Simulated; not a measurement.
# YbGe2H6: one candidate of a structure search

The task: take a trial cell of YbGe2H6 to zero force and stress.

Method: DFT PBE, scalar-relativistic, plane waves, PAW.

## Step 1: Starting point

It takes space group Fm-3m (No. 225, cubic). Conventional cell: a = 7.273 Å, b = 7.273 Å, c = 7.273 Å, α = 90.00°, β = 90.00°, γ = 90.00°. Around Yb (site symmetry m-3m) lie 6 H at 1.73 Å. Ge (site symmetry -43m) has 12 H at 2.57 Å as nearest neighbours. H (site symmetry 4mm) has 1 Yb at 1.73 Å as nearest neighbours.

Structure file:

```
Yb Ge H
1.0
     0.00000    3.63651    3.63651
     3.63651    0.00000    3.63651
     3.63651    3.63651    0.00000
Yb Ge H
1 2 6
Cartesian
  0.0000 0.0000 0.0000
  1.8183 1.8183 1.8183
  5.4548 5.4548 5.4548
  1.7268 3.6365 3.6365
  3.6365 1.7268 3.6365
  5.5462 3.6365 3.6365
  3.6365 5.5462 3.6365
  3.6365 3.6365 1.7268
  3.6365 3.6365 5.5462
```

Recipe of the guess: species swapped into a database cell of K2PtCl6 (Fm-3m, No. 225), with Ge on the K sites, Yb on the Pt sites and H on the Cl sites. The dimensions are guesses.

## Step 2: The guess as it stands, on a coarse mesh

The input, input.yaml:

```yaml
crystal:
  lattice:
    - [0.0, 3.6365064, 3.6365064]
    - [3.6365064, 0.0, 3.6365064]
    - [3.6365064, 3.6365064, 0.0]
  atoms:
    - { symbol: Yb, position: [0.0, 0.0, 0.0] }
    - { symbol: Ge, position: [0.25, 0.25, 0.25] }
    - { symbol: Ge, position: [0.75, 0.75, 0.75] }
    - { symbol: H, position: [0.76256999, 0.23743001, 0.23743001] }
    - { symbol: H, position: [0.23743001, 0.76256999, 0.23743001] }
    - { symbol: H, position: [0.23743001, 0.76256999, 0.76256999] }
    - { symbol: H, position: [0.76256999, 0.23743001, 0.76256999] }
    - { symbol: H, position: [0.23743001, 0.23743001, 0.76256999] }
    - { symbol: H, position: [0.76256999, 0.76256999, 0.23743001] }
basis:
  ecutwfc: 420
kpoints:
  mp_grid: { grid: [4, 4, 4] }
hamiltonian:
  xc: pbe
scf:
  occupations: { method: gaussian, width: 0.1 }
  lower_state_search: "off"
output:
  forces: true
  stress: true
  eigenvalues: true
```

Started as:

```console
> dft run input.yaml --threads 1 --pin off --max-ram 2048MiB --backend cpu --events-out ev --progress --plain --runs-dir out
```

Standard output, cut to the lines that bear on the results:

```text
[...]
SCF converged after 11 iterations
Free energy (F): -22473.117360 eV
[...]
E sigma→0 (E₀):  -22473.108460 eV
Entropy (-TS):   -0.017799 eV (-1.978 meV/atom)
Fermi energy:    7.390415 eV
[...]
--- Forces (eV/Å), atoms counted from 1 ---
  atom   1  Yb    -0.00000000     0.00000000     0.00000000
  atom   2  Ge    -0.00000000     0.00000000     0.00000000
  atom   3  Ge     0.00000000     0.00000000    -0.00000000
  atom   4  H      2.70391353    -0.00000000     0.00000000
  atom   5  H     -0.00000000     2.70391353     0.00000000
  atom   6  H     -2.70391353     0.00000000    -0.00000000
  atom   7  H     -0.00000000    -2.70391353     0.00000000
  atom   8  H     -0.00000000    -0.00000000     2.70391353
[...]
--- Stress (GPa, compression-positive) ---
        9.432269      -0.000000       0.000000
       -0.000000       9.432269       0.000000
       -0.000000      -0.000000       9.432269
  P = ⅓ Tr σ = 9.4323 GPa (94.323 kbar)
--- Band table (eV; the first three rows and the last of 8) ---
[...]
```

It took 2.9 s on 1 thread of Arm Neoverse V1, shared host; peak memory 0.35 GiB.

The probe gives pressure 9.4 GPa, largest force 2.70 eV/Å, gap on this mesh none (metal). A guess like this is first relaxed loosely on the coarse mesh.

[end of part 1 of 3]
